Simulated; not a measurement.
# CH5ClNOTa: geometry optimisation

The task: find the minimum of CH5ClNOTa nearest to the start.

Method: RKS B3LYP-D4/def2-SVP; program: unnamed code.

### Step 1. The system as given

SMILES `[CH3][Ta]([NH2])(=[O])[Cl]`, 10 atoms, charge 0, spin multiplicity 1.

Atoms are counted from 1 here; the program's logs count them from 0.

Bond lengths: C1–Ta2 2.160 Å, C1–H6 1.112 Å, C1–H7 1.114 Å, C1–H8 1.110 Å, Ta2–N3 1.973 Å, Ta2–O4 1.733 Å, Ta2–Cl5 2.346 Å, N3–H9 1.026 Å, N3–H10 1.028 Å. Angles: Ta2–C1–H6 111.6°, Ta2–C1–H7 108.3°, Ta2–C1–H8 112.4°, H6–C1–H7 108.4°, H6–C1–H8 108.5°, H7–C1–H8 107.5°, C1–Ta2–N3 105.3°, C1–Ta2–O4 103.3°, C1–Ta2–Cl5 109.3°, N3–Ta2–O4 105.2°, N3–Ta2–Cl5 117.6°, O4–Ta2–Cl5 114.8°, Ta2–N3–H9 126.1°, Ta2–N3–H10 123.9°, H9–N3–H10 109.8°.

Geometry (Å):

```
C    -0.9103    1.0554   -0.6978
Ta    0.1573   -0.0612    0.8113
N     1.0587   -1.5225   -0.1613
O    -1.1104   -0.8268    1.7107
Cl    1.5011    1.4060    2.0552
H    -0.2147    1.5279   -1.4258
H    -1.4896    1.8612   -0.1927
H    -1.6332    0.4262   -1.2577
H     0.8011   -2.5154   -0.1352
H     1.9232   -1.4020   -0.7037
```

### Step 2. Relaxation

input.yaml

```yaml
crystal:
  periodic: [false, false, false]
  atoms:
    - { symbol: C, position_ang: [-0.910304, 1.05543, -0.697842] }
    - { symbol: Ta, position_ang: [0.157287, -0.061175, 0.811255] }
    - { symbol: "N", position_ang: [1.058714, -1.522478, -0.161318] }
    - { symbol: O, position_ang: [-1.110383, -0.826827, 1.710732] }
    - { symbol: Cl, position_ang: [1.501082, 1.405956, 2.055209] }
    - { symbol: H, position_ang: [-0.2147, 1.527933, -1.425788] }
    - { symbol: H, position_ang: [-1.489622, 1.8612, -0.192657] }
    - { symbol: H, position_ang: [-1.633188, 0.426202, -1.257713] }
    - { symbol: H, position_ang: [0.801108, -2.515401, -0.135192] }
    - { symbol: H, position_ang: [1.923205, -1.40204, -0.703684] }
basis:
  gaussian: { orbitals: def2-SVP }
hamiltonian:
  xc: { name: B3LYP }
  dispersion: d4
output:
  forces: true
relax:
  f_tol: 0.003
  max_steps: 120
```

The run is started by

```bash
$ dft run input.yaml --threads 1 --pin off --max-ram 2560MiB --backend cpu --events-out ev --progress --plain --runs-dir out
```

The log of the run:

```text
Warning: RAYON_NUM_THREADS=1 ignored (pool sized by the plan → 1); use --threads N
The last accepted step is kept in <dir> (removed where the run ends without a failure and the disk answers)
Engine: dft, aarch64-unknown-linux-gnu
Functional definition: B3LYP
  parameter a0 = 0.2
  parameter ax = 0.72
  parameter ac = 0.81
  exchange = (1 - a0 - ax)*slater_x + ax*b88_x + a0*exact_x
  correlation = (1 - ac)*vwn_rpa_c + ac*lyp_c
1250 factors; integrals over basis functions are off by at most 3.4e-4 eV
mean field evaluation 1: about -18708.6996 eV, gradient 9.7e1 eV
mean field evaluation 2: about -18526.3174 eV, gradient 2.8e2 eV
mean field evaluation 4: about -18726.5110 eV, gradient 3.1e1 eV
mean field evaluation 8: about -18728.2997 eV, gradient 5.2e-1 eV
mean field evaluation 16: about -18728.3375 eV, gradient 3.1e-4 eV
mean field -18728.33753838 eV, -688.2537100124 hartree, gradient 1.2e-5 eV, S^2 0.000000; 0 other end points of the search recorded, 0 dependent functions left out
the calculation of the forces begins
reference -18728.33784754 eV, -688.2537213739 hartree; 28, 28 occupied and 89, 89 virtual orbitals, 1250 factors
relax step   1: F+E_penalty+E_count = -18728.70601668 eV  Δ(F+E_penalty+E_count) = +0.000e0 eV  max|allowed force component| = 3.948e-1 eV/Å  Δτ_max = 0.0000 Å  (31 SCF iters, accepted)
these checks for a lower state are left out or cut short: starts, cluster_reference, orbital_swaps, neighbouring_geometries, increment
1250 factors; integrals over basis functions are off by at most 3.3e-4 eV
mean field -18728.34414277 eV, -688.2539527193 hartree, gradient 1.1e-5 eV, S^2 0.000000; 0 other end points of the search recorded, 0 dependent functions left out
the calculation of the forces begins
reference -18728.34445190 eV, -688.2539640795 hartree; 28, 28 occupied and 89, 89 virtual orbitals, 1250 factors
relax step   2: F+E_penalty+E_count = -18728.71308460 eV  Δ(F+E_penalty+E_count) = -7.068e-3 eV  max|allowed force component| = 9.702e-2 eV/Å  Δτ_max = 0.0199 Å  (35 SCF iters, accepted)
these checks for a lower state are left out or cut short: starts, cluster_reference, orbital_swaps, neighbouring_geometries, increment
1250 factors; integrals over basis functions are off by at most 3.2e-4 eV
mean field evaluation 32: about -18728.3448 eV, gradient 2.2e-5 eV
mean field -18728.34481235 eV, -688.2539773259 hartree, gradient 2.1e-5 eV, S^2 0.000000; 0 other end points of the search recorded, 0 dependent functions left out
the calculation of the forces begins
reference -18728.34512117 eV, -688.2539886749 hartree; 28, 28 occupied and 89, 89 virtual orbitals, 1250 factors
relax step   3: F+E_penalty+E_count = -18728.71394245 eV  Δ(F+E_penalty+E_count) = -8.578e-4 eV  max|allowed force component| = 6.962e-2 eV/Å  Δτ_max = 0.0224 Å  (34 SCF iters, accepted)
these checks for a lower state are left out or cut short: starts, cluster_reference, orbital_swaps, neighbouring_geometries, increment
1250 factors; integrals over basis functions are off by at most 3.2e-4 eV
mean field -18728.34525933 eV, -688.2539937522 hartree, gradient 1.9e-5 eV, S^2 0.000000; 0 other end points of the search recorded, 0 dependent functions left out
the calculation of the forces begins
reference -18728.34556825 eV, -688.2540051048 hartree; 28, 28 occupied and 89, 89 virtual orbitals, 1250 factors
relax step   4: F+E_penalty+E_count = -18728.71433065 eV  Δ(F+E_penalty+E_count) = -3.882e-4 eV  max|allowed force component| = 2.102e-2 eV/Å  Δτ_max = 0.0105 Å  (34 SCF iters, accepted)
these checks for a lower state are left out or cut short: starts, cluster_reference, orbital_swaps, neighbouring_geometries, increment
1250 factors; integrals over basis functions are off by at most 3.2e-4 eV
mean field -18728.34528293 eV, -688.2539946193 hartree, gradient 1.2e-5 eV, S^2 0.000000; 0 other end points of the search recorded, 0 dependent functions left out
the calculation of the forces begins
reference -18728.34559185 eV, -688.2540059719 hartree; 28, 28 occupied and 89, 89 virtual orbitals, 1250 factors
relax step   5: F+E_penalty+E_count = -18728.71435386 eV  Δ(F+E_penalty+E_count) = -2.321e-5 eV  max|allowed force component| = 1.102e-2 eV/Å  Δτ_max = 0.0029 Å  (26 SCF iters, accepted)
these checks for a lower state are left out or cut short: starts, cluster_reference, orbital_swaps, neighbouring_geometries, increment
1250 factors; integrals over basis functions are off by at most 3.2e-4 eV
mean field -18728.34528784 eV, -688.2539947999 hartree, gradient 6.3e-5 eV, S^2 0.000000; 0 other end points of the search recorded, 0 dependent functions left out
the calculation of the forces begins
reference -18728.34559676 eV, -688.2540061523 hartree; 28, 28 occupied and 89, 89 virtual orbitals, 1250 factors
relax step   6: F+E_penalty+E_count = -18728.71436201 eV  Δ(F+E_penalty+E_count) = -8.142e-6 eV  max|allowed force component| = 3.472e-3 eV/Å  Δτ_max = 0.0012 Å  (23 SCF iters, accepted)
these checks for a lower state are left out or cut short: starts, cluster_reference, orbital_swaps, neighbouring_geometries, increment
1250 factors; integrals over basis functions are off by at most 3.2e-4 eV
mean field -18728.34528843 eV, -688.2539948216 hartree, gradient 3.6e-5 eV, S^2 0.000000; 0 other end points of the search recorded, 0 dependent functions left out
the calculation of the forces begins
reference -18728.34559734 eV, -688.2540061738 hartree; 28, 28 occupied and 89, 89 virtual orbitals, 1250 factors
relax step   7: F+E_penalty+E_count = -18728.71436434 eV  Δ(F+E_penalty+E_count) = -2.335e-6 eV  max|allowed force component| = 2.145e-3 eV/Å  Δτ_max = 0.0007 Å  (23 SCF iters, accepted)
1250 factors; integrals over basis functions are off by at most 3.2e-4 eV
mean field evaluation 64: about -18728.3081 eV, gradient 4.9e-1 eV
mean field -18728.34528843 eV, -688.2539948216 hartree, gradient 3.6e-5 eV, S^2 0.000000; 1 other end points of the search recorded, 0 dependent functions left out
the calculation of the forces begins
reference -18728.34559734 eV, -688.2540061738 hartree; 28, 28 occupied and 89, 89 virtual orbitals, 1250 factors
Total energy: -18728.71467325 eV, -688.2675694632 hartree
Atom 0 at    -0.911855     1.058202    -0.698183 Å, force    -0.000330     0.000917     0.000153 eV/Å
Atom 1 at     0.145794    -0.071474     0.814427 Å, force    -0.001479    -0.001145     0.001854 eV/Å
Atom 2 at     1.063404    -1.522398    -0.155430 Å, force     0.000972    -0.001069    -0.001302 eV/Å
Atom 3 at    -1.111713    -0.833451     1.715119 Å, force     0.001159     0.000786    -0.001042 eV/Å
Atom 4 at     1.498024     1.402144     2.044750 Å, force    -0.000158     0.000170    -0.000179 eV/Å
Atom 5 at    -0.213069     1.516878    -1.420412 Å, force     0.000372     0.000192    -0.000282 eV/Å
Atom 6 at    -1.479772     1.866918    -0.202008 Å, force     0.000345     0.000316     0.000447 eV/Å
Atom 7 at    -1.632362     0.435847    -1.253348 Å, force    -0.000351    -0.001031    -0.000436 eV/Å
Atom 8 at     0.813417    -2.509626    -0.133002 Å, force    -0.002145    -0.001103     0.001578 eV/Å
Atom 9 at     1.911331    -1.394241    -0.708911 Å, force     0.001615     0.001967    -0.000791 eV/Å
Dipole moment:     0.415911    -0.208934    -0.649762 e Å
```

Run time: 60 s. Hardware: 1 thread of Arm Neoverse V2, shared host; peak memory 0.28 GiB.

Step by step:

```tsv
step	energy from step 1 (eV)	largest force component (eV/Å)
1	0.0000	0.3948
2	-0.0071	0.0970
3	-0.0079	0.0696
4	-0.0083	0.0210
5	-0.0083	0.0110
6	-0.0083	0.0035
7	-0.0083	0.0021
```

Close pairs (by a distance rule), those that changed most:

```tsv
bond	before (Å)	after (Å)	change (Å)
Ta2–O4	1.733	1.724	-0.008
C1–H7	1.114	1.106	-0.008
C1–H8	1.110	1.102	-0.008
C1–H6	1.112	1.105	-0.008
N3–H9	1.026	1.019	-0.007
N3–H10	1.028	1.021	-0.007
C1–Ta2	2.160	2.164	+0.004
Ta2–Cl5	2.346	2.348	+0.002
```

### Step 3. Outcome

| quantity | value |
| --- | --- |
| energy gained | 0.0083 eV |
| root mean square move | 0.012 Å |
| dipole moment | 3.84 D |

Bond lengths: C1–Ta2 2.164 Å, C1–H6 1.105 Å, C1–H7 1.106 Å, C1–H8 1.102 Å, Ta2–N3 1.972 Å, Ta2–O4 1.724 Å, Ta2–Cl5 2.348 Å, N3–H9 1.019 Å, N3–H10 1.021 Å. Angles: Ta2–C1–H6 111.4°, Ta2–C1–H7 108.6°, Ta2–C1–H8 112.1°, H6–C1–H7 108.3°, H6–C1–H8 108.6°, H7–C1–H8 107.7°, C1–Ta2–N3 105.5°, C1–Ta2–O4 103.8°, C1–Ta2–Cl5 108.7°, N3–Ta2–O4 105.7°, N3–Ta2–Cl5 116.8°, O4–Ta2–Cl5 115.1°, Ta2–N3–H9 126.0°, Ta2–N3–H10 124.1°, H9–N3–H10 109.7°. No frequencies were computed here.
